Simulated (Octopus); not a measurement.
# TlCl (SMILES [Cl][Tl]): a chain of runs, part 2 of 4

Octopus 16.4. The steps go on from the part before.

**3. The doublet cation: energy and forces at UPBE (scalar, in the pseudopotentials, hscv_pbe potentials, box margin 3.5 angstrom, extra states 0, grid spacing 0.19 angstrom, mix field default) (run 2)**

The input, geometry.xyz:

```xyz
2

Cl     0.000000     0.000000    -1.242413
Tl     0.000000     0.000000     1.242413
```

Command:

```console
$ OMP_NUM_THREADS=1 octopus > gs.log
```

Output:

```text
Version                : 16.4
************************** Calculation Mode **************************
Input: [CalculationMode = gs]
Input: [SpinComponents = polarized]
******************************* Space ********************************
Octopus will run in 3 dimension(s).
Octopus will treat the system as periodic in 0 dimension(s).
Input: [AllElectronType = no]
Input: [PseudopotentialSet = hscv_pbe]
Reading Coordinates from geometry.xyz
****************************** Species *******************************
** Warning:
**   Eigenstate for l =  2 is not normalized
**   (abs(1 - norm) =     0.036621)
  Species 'Cl'
    type             : pseudopotential
    file format      : QSO
    valence charge   : 7.0
    atomic number    :  17
    form on file     : semilocal
    orbital origin   : from file
    lmax             : 2
    llocal           : 2
    projectors per l : 1
    total projectors : 2
    application form : kleinman-bylander
    orbitals         :  2
    bound orbitals   :  2
  Species 'Tl'
    type             : pseudopotential
    file format      : QSO
    valence charge   : 13.0
    atomic number    :  81
    form on file     : semilocal
    orbital origin   : from file
    lmax             : 2
    llocal           : 0
    projectors per l : 1
    total projectors : 2
    application form : kleinman-bylander
    orbitals         :  9
    bound orbitals   :  9
***************************** Symmetries *****************************
Symmetry elements : (Cinf) (sigma)
Symmetry group    : Cinfv
Input: [CurvMethod = curv_affine]
Input: [DerivativesStencil = stencil_star]
Input: [SmearingFunction = semiconducting]
Input: [SymmetrizeDensity = no]
******************************* States *******************************
Total electronic charge  =       19.000
Number of states         =       10
States block-size        =        4
************************** Parallelization ***************************
Info: Octopus will run in *serial*
******************************** Grid ********************************
Simulation Box:
  Type = minimum
  Radius  [A] =   3.500
Main mesh:
  Spacing [A] = ( 0.190, 0.190, 0.190)    volume/point [A^3] =      0.00686
  # inner mesh =      39565
  # total mesh =      62741
  Grid Cutoff [eV] =  1041.634699    Grid Cutoff [Ry] =    76.558745
Input: [StatesPack = yes]
Input: [StatesOrthogonalization = cholesky_serial]
Info: the XCFunctional has been selected to match the pseudopotentials
      used in the calculation.
**************************** Theory Level ****************************
Input: [TheoryLevel = kohn_sham]
Exchange-correlation:
  Exchange
    Perdew, Burke & Ernzerhof (GGA)
  Correlation
    Perdew, Burke & Ernzerhof (GGA)
****************************** Hartree *******************************
Input: [DressedOrbitals = no]
The chosen Poisson solver is 'interpolating scaling functions'
Input: [FilterPotentials = filter_TS]
Info: Pseudopotential for Cl
  Radii for localized parts:
    local part     =  1.5 A
    non-local part =  1.2 A
    orbitals       =  4.2 A
Info: Pseudopotential for Tl
  Radii for localized parts:
    local part     =  2.0 A
    non-local part =  1.7 A
    orbitals       =  7.3 A
Input: [RelativisticCorrection = non_relativistic]
Input: [DFTULevel = dft_u_none]
Input: [MagneticConstrain = 0]
****************** Approximate memory requirements *******************
Mesh
  global  :       0.5 MiB
  local   :       1.9 MiB
  total   :       2.4 MiB
States
  real    :       9.6 MiB (par_kpoints + par_states + par_domains)
  complex :      19.1 MiB (par_kpoints + par_states + par_domains)
Info: Generating external potential
      done.
Input: [InteractionTiming = timing_exact]
Info: Octopus initialization completed.
Info: Starting calculation mode.
Info: Allocating ground state wave-functions
      Block       1 contains       4 states:       1 -       4
      Block       2 contains       4 states:       5 -       8
      Block       3 contains       2 states:       9 -      10
Info: Ground-state allocation done.
**************************** Eigensolver *****************************
Input: [Eigensolver = cg]
Input: [Preconditioner = pre_filter]
Input: [PreconditionerFilterFactor = 0.5000]
Input: [SubspaceDiagonalization = standard]
Input: [MixField = potential] (what to mix during SCF cycles)
Input: [MixingScheme = broyden]
Info: Mixing uses    4 steps and restarts after   20 steps.
Input: [LCAOStart = lcao_states]
Input: [LCAOScaleFactor = 1.000]
Input: [LCAOMaximumOrbitalRadius = 10.58 A]
Info: Double-precision storage for     4 extra orbitals will be allocated.
Input: [GuessMagnetDensity = ferromagnetic]
Info: Unnormalized total charge =     19.730446
Info: Renormalized total charge =     19.000000
Total Magnetic Moment:
 mz =   1.877607
Local Magnetic Moments (sphere radius [A] =   1.242):
 Ion                    mz
   1        Cl       0.296167
   2        Tl       0.162703
Info: Setting up Hamiltonian.
Info: Performing initial LCAO calculation with     11 orbitals.
Info: Getting Hamiltonian matrix elements.
Eigenvalues [eV]
 #st  Spin   Eigenvalue      Occupation
   1   up   -44.917573       1.000000
   1   dn   -44.700263       1.000000
   2   up   -25.977934       1.000000
   2   dn   -25.885810       1.000000
   3   up   -25.658426       1.000000
   3   dn   -25.593569       1.000000
   4   up   -25.658426       1.000000
   4   dn   -25.593569       1.000000
   5   up   -25.540713       1.000000
   5   dn   -25.471813       1.000000
   6   up   -25.452801       1.000000
   6   dn   -25.397593       1.000000
   7   up   -18.243948       1.000000
   7   dn   -17.883037       1.000000
   8   up    -7.099778       1.000000
   8   dn    -6.384456       1.000000
   9   up    -6.140555       1.000000
   9   dn    -5.453401       0.500000
  10   up    -6.140555       1.000000
  10   dn    -5.453401       0.500000
Info: Ground-state restart information will be written to 'restart/gs'.
Info: SCF using real wavefunctions.
Info: Starting SCF iteration.
*********************** SCF CYCLE ITER #    1 ************************
 etot  = -1.96411247E+03 abs_ev   =  1.27E+02 rel_ev   =  2.35E-01
 ediff =        7.22E+01 abs_dens =  9.65E+00 rel_dens =  5.08E-01
Converged eigenvectors: 0
#  State  Spin  Eigenvalue [eV]  Occupation    Error
      1    up      -45.360009    1.000000   ( 5.8E-02)
      1    dn      -45.160351    1.000000   ( 5.9E-02)
      2    up      -31.910060    1.000000   ( 2.3E-01)
      2    dn      -31.591571    1.000000   ( 2.6E-01)
      3    up      -30.760324    1.000000   ( 3.6E-01)
      4    up      -30.760324    1.000000   ( 3.6E-01)
      3    dn      -30.567768    1.000000   ( 3.2E-01)
      4    dn      -30.567768    1.000000   ( 3.2E-01)
  [output of 2 eigenvalues skipped: maximum error = 1.1E-01]
      7    up      -25.576964    1.000000   ( 1.1E-01)
      5    dn      -25.545376    1.000000   ( 1.1E-01)
      6    dn      -25.545376    1.000000   ( 1.1E-01)
      7    dn      -25.533591    1.000000   ( 2.0E-02)
      8    up      -25.502905    1.000000   ( 2.3E-02)
      8    dn      -25.452746    1.000000   ( 1.7E-02)
      9    dn      -25.047736    1.000000   ( 2.3E-01)
      9    up      -25.045811    1.000000   ( 2.8E-01)
     10    up       -9.178515    1.000000   ( 2.4E-01)
     10    dn       -8.692335    0.000000   ( 2.5E-01)
                                                                    ^
Total Magnetic Moment:
 mz =   1.000000
Local Magnetic Moments (sphere radius [A] =   1.242):
 Ion                    mz
   1        Cl       0.026856
   2        Tl       0.201791
*********************** SCF CYCLE ITER #    2 ************************
 etot  = -1.89820491E+03 abs_ev   =  6.28E+01 rel_ev   =  1.31E-01
 ediff =        2.42E+00 abs_dens =  2.25E+00 rel_dens =  1.19E-01
Converged eigenvectors: 0
#  State  Spin  Eigenvalue [eV]  Occupation    Error
      1    dn      -34.077336    1.000000   ( 4.9E-02)
      1    up      -34.036553    1.000000   ( 5.6E-02)
      2    up      -26.992916    1.000000   ( 1.3E-01)
      3    up      -26.719751    1.000000   ( 1.5E-01)
      4    up      -26.719751    1.000000   ( 1.5E-01)
      2    dn      -26.705777    1.000000   ( 1.4E-01)
      5    up      -26.543931    1.000000   ( 4.6E-03)
      3    dn      -26.464149    1.000000   ( 4.0E-03)
  [output of 2 eigenvalues skipped: maximum error = 1.8E-01]
      5    dn      -26.414703    1.000000   ( 1.8E-01)
      6    dn      -26.374301    1.000000   ( 4.5E-03)
      7    up      -21.859172    1.000000   ( 9.4E-02)
      7    dn      -21.827382    1.000000   ( 5.0E-02)
      8    dn      -20.548457    1.000000   ( 8.5E-02)
      9    dn      -20.548455    1.000000   ( 8.5E-02)
      8    up      -20.468448    1.000000   ( 9.7E-02)
      9    up      -20.468448    1.000000   ( 9.7E-02)
     10    up      -17.891261    1.000000   ( 4.9E-02)
     10    dn      -17.274297    0.000000   ( 4.1E-02)
                                                                  ^
Total Magnetic Moment:
 mz =   1.000000
Local Magnetic Moments (sphere radius [A] =   1.242):
 Ion                    mz
   1        Cl       0.124260
   2        Tl       0.475843
[eigenvalue tables of the cycles between left out]
*********************** SCF CYCLE ITER #    3 ************************
 etot  = -1.79033741E+03 abs_ev   =  7.38E+01 rel_ev   =  1.83E-01
 ediff =        3.96E+00 abs_dens =  3.29E+00 rel_dens =  1.73E-01
*********************** SCF CYCLE ITER #    4 ************************
 etot  = -1.79251968E+03 abs_ev   =  1.45E+00 rel_ev   =  3.57E-03
 ediff =        8.02E-02 abs_dens =  4.62E-01 rel_dens =  2.43E-02
*********************** SCF CYCLE ITER #    5 ************************
 etot  = -1.78461760E+03 abs_ev   =  1.28E+00 rel_ev   =  3.18E-03
 ediff =        2.90E-01 abs_dens =  2.11E+00 rel_dens =  1.11E-01
*********************** SCF CYCLE ITER #    6 ************************
 etot  = -1.74421583E+03 abs_ev   =  2.54E+01 rel_ev   =  6.71E-02
 ediff =        1.48E+00 abs_dens =  1.14E+00 rel_dens =  5.98E-02
*********************** SCF CYCLE ITER #    7 ************************
 etot  = -1.74666321E+03 abs_ev   =  2.51E+00 rel_ev   =  6.60E-03
 ediff =        8.99E-02 abs_dens =  2.92E-01 rel_dens =  1.53E-02
*********************** SCF CYCLE ITER #    8 ************************
 etot  = -1.74914061E+03 abs_ev   =  1.70E+00 rel_ev   =  4.43E-03
 ediff =        9.10E-02 abs_dens =  1.03E-01 rel_dens =  5.45E-03
*********************** SCF CYCLE ITER #    9 ************************
 etot  = -1.75110424E+03 abs_ev   =  1.23E+00 rel_ev   =  3.19E-03
 ediff =        7.22E-02 abs_dens =  5.68E-02 rel_dens =  2.99E-03
*********************** SCF CYCLE ITER #   10 ************************
 etot  = -1.75044461E+03 abs_ev   =  4.74E-01 rel_ev   =  1.24E-03
 ediff =        2.42E-02 abs_dens =  2.34E-02 rel_dens =  1.23E-03
*********************** SCF CYCLE ITER #   11 ************************
 etot  = -1.75042997E+03 abs_ev   =  3.33E-03 rel_ev   =  8.67E-06
 ediff =        5.38E-04 abs_dens =  6.72E-03 rel_dens =  3.54E-04
*********************** SCF CYCLE ITER #   12 ************************
 etot  = -1.75054273E+03 abs_ev   =  7.56E-02 rel_ev   =  1.97E-04
 ediff =        4.14E-03 abs_dens =  2.97E-03 rel_dens =  1.56E-04
*********************** SCF CYCLE ITER #   13 ************************
 etot  = -1.75058868E+03 abs_ev   =  3.18E-02 rel_ev   =  8.28E-05
 ediff =        1.69E-03 abs_dens =  2.13E-03 rel_dens =  1.12E-04
*********************** SCF CYCLE ITER #   14 ************************
 etot  = -1.75056916E+03 abs_ev   =  1.33E-02 rel_ev   =  3.47E-05
 ediff =        7.17E-04 abs_dens =  9.23E-04 rel_dens =  4.86E-05
*********************** SCF CYCLE ITER #   15 ************************
 etot  = -1.75056049E+03 abs_ev   =  3.99E-03 rel_ev   =  1.04E-05
 ediff =        3.18E-04 abs_dens =  6.03E-04 rel_dens =  3.17E-05
*********************** SCF CYCLE ITER #   16 ************************
 etot  = -1.75056647E+03 abs_ev   =  4.01E-03 rel_ev   =  1.05E-05
 ediff =        2.20E-04 abs_dens =  3.91E-04 rel_dens =  2.06E-05
*********************** SCF CYCLE ITER #   17 ************************
 etot  = -1.75056514E+03 abs_ev   =  8.40E-04 rel_ev   =  2.19E-06
 ediff =        4.92E-05 abs_dens =  3.84E-04 rel_dens =  2.02E-05
*********************** SCF CYCLE ITER #   18 ************************
 etot  = -1.75056376E+03 abs_ev   =  9.00E-04 rel_ev   =  2.35E-06
 ediff =        5.06E-05 abs_dens =  1.24E-04 rel_dens =  6.52E-06
*********************** SCF CYCLE ITER #   19 ************************
 etot  = -1.75056370E+03 abs_ev   =  4.03E-05 rel_ev   =  1.05E-07
 ediff =        1.94E-06 abs_dens =  1.88E-04 rel_dens =  9.87E-06
*********************** SCF CYCLE ITER #   20 ************************
 etot  = -1.75056378E+03 abs_ev   =  6.32E-05 rel_ev   =  1.65E-07
 ediff =        2.66E-06 abs_dens =  1.41E-04 rel_dens =  7.44E-06
*********************** SCF CYCLE ITER #   21 ************************
 etot  = -1.75056385E+03 abs_ev   =  5.55E-05 rel_ev   =  1.45E-07
 ediff =        2.68E-06 abs_dens =  6.95E-05 rel_dens =  3.66E-06
*********************** SCF CYCLE ITER #   22 ************************
 etot  = -1.75056380E+03 abs_ev   =  3.70E-05 rel_ev   =  9.64E-08
 ediff =        1.72E-06 abs_dens =  1.25E-04 rel_dens =  6.60E-06
*********************** SCF CYCLE ITER #   23 ************************
 etot  = -1.75056382E+03 abs_ev   =  9.60E-06 rel_ev   =  2.50E-08
 ediff =        5.06E-07 abs_dens =  3.37E-05 rel_dens =  1.78E-06
*********************** SCF CYCLE ITER #   24 ************************
 etot  = -1.75056379E+03 abs_ev   =  1.91E-05 rel_ev   =  4.98E-08
 ediff =        9.34E-07 abs_dens =  6.24E-05 rel_dens =  3.29E-06
*********************** SCF CYCLE ITER #   25 ************************
 etot  = -1.75056377E+03 abs_ev   =  1.56E-05 rel_ev   =  4.06E-08
 ediff =        7.94E-07 abs_dens =  3.74E-05 rel_dens =  1.97E-06
*********************** SCF CYCLE ITER #   26 ************************
 etot  = -1.75056374E+03 abs_ev   =  2.04E-05 rel_ev   =  5.33E-08
 ediff =        1.07E-06 abs_dens =  2.08E-05 rel_dens =  1.10E-06
*********************** SCF CYCLE ITER #   27 ************************
 etot  = -1.75056373E+03 abs_ev   =  1.07E-05 rel_ev   =  2.79E-08
 ediff =        4.69E-07 abs_dens =  5.62E-06 rel_dens =  2.96E-07
Converged eigenvectors: 7
#  State  Spin  Eigenvalue [eV]  Occupation    Error
      1    up      -26.713573    1.000000   ( 2.6E-07)
      1    dn      -25.900858    1.000000   ( 7.9E-08)
      2    up      -22.939869    1.000000   ( 7.7E-08)
      3    up      -22.899670    1.000000   ( 8.1E-08)
      4    up      -22.899670    1.000000   ( 7.9E-08)
      5    up      -22.855321    1.000000   ( 5.3E-08)
      2    dn      -22.807793    1.000000   ( 3.6E-08)
      6    up      -22.772011    1.000000   ( 6.8E-08)
  [output of 2 eigenvalues skipped: maximum error = 7.1E-08]
      5    dn      -22.723832    1.000000   ( 3.5E-08)
      6    dn      -22.670333    1.000000   ( 7.1E-08)
      7    up      -17.415735    1.000000   ( 2.2E-07)
      7    dn      -16.866356    1.000000   ( 7.7E-08)
      8    up      -14.175907    1.000000   ( 9.4E-07)
      9    up      -13.721126    1.000000   ( 1.5E-07)
     10    up      -13.721125    1.000000   ( 1.8E-07)
      8    dn      -13.471659    1.000000   ( 1.4E-07)
      9    dn      -13.471659    1.000000   ( 8.6E-08)
     10    dn      -12.876670    0.000000   ( 1.9E-07)
                                                                  ^
Total Magnetic Moment:
 mz =   1.000000
Local Magnetic Moments (sphere radius [A] =   1.242):
 Ion                    mz
   1        Cl       0.579605
   2        Tl       0.158009
*********************** SCF CYCLE ITER #   28 ************************
 etot  = -1.75056372E+03 abs_ev   =  4.17E-06 rel_ev   =  1.09E-08
 ediff =        1.96E-07 abs_dens =  2.23E-06 rel_dens =  1.17E-07
Converged eigenvectors: 9
#  State  Spin  Eigenvalue [eV]  Occupation    Error
      1    up      -26.713573    1.000000   ( 1.1E-07)
      1    dn      -25.900857    1.000000   ( 7.4E-08)
      2    up      -22.939869    1.000000   ( 6.4E-08)
      3    up      -22.899670    1.000000   ( 7.4E-08)
      4    up      -22.899670    1.000000   ( 3.5E-08)
      5    up      -22.855321    1.000000   ( 5.1E-08)
      2    dn      -22.807793    1.000000   ( 3.5E-08)
      6    up      -22.772011    1.000000   ( 4.1E-08)
  [output of 2 eigenvalues skipped: maximum error = 8.3E-08]
      5    dn      -22.723832    1.000000   ( 3.4E-08)
      6    dn      -22.670333    1.000000   ( 4.7E-08)
      7    up      -17.415735    1.000000   ( 7.6E-08)
      7    dn      -16.866356    1.000000   ( 6.1E-08)
      8    up      -14.175907    1.000000   ( 2.7E-07)
      9    up      -13.721125    1.000000   ( 8.3E-08)
     10    up      -13.721125    1.000000   ( 1.1E-07)
      8    dn      -13.471659    1.000000   ( 6.8E-08)
      9    dn      -13.471659    1.000000   ( 6.7E-08)
     10    dn      -12.876670    0.000000   ( 1.0E-07)
                                                                  ^
Total Magnetic Moment:
 mz =   1.000000
Local Magnetic Moments (sphere radius [A] =   1.242):
 Ion                    mz
   1        Cl       0.579605
   2        Tl       0.158009
Info: SCF converged in   28 iterations
** Warning:
**   Some of the states are not fully converged!
Info: Number of matrix-vector products:       6432
Octopus emitted 2 warnings.
```

Wall time 11 s (1 thread of Intel Xeon 6975P-C (Granite Rapids), shared host); peak memory 0.07 GiB.

Runs 3 to 11 aren't shown in full; the table further down has their settings and results.

[end of part 2 of 4]
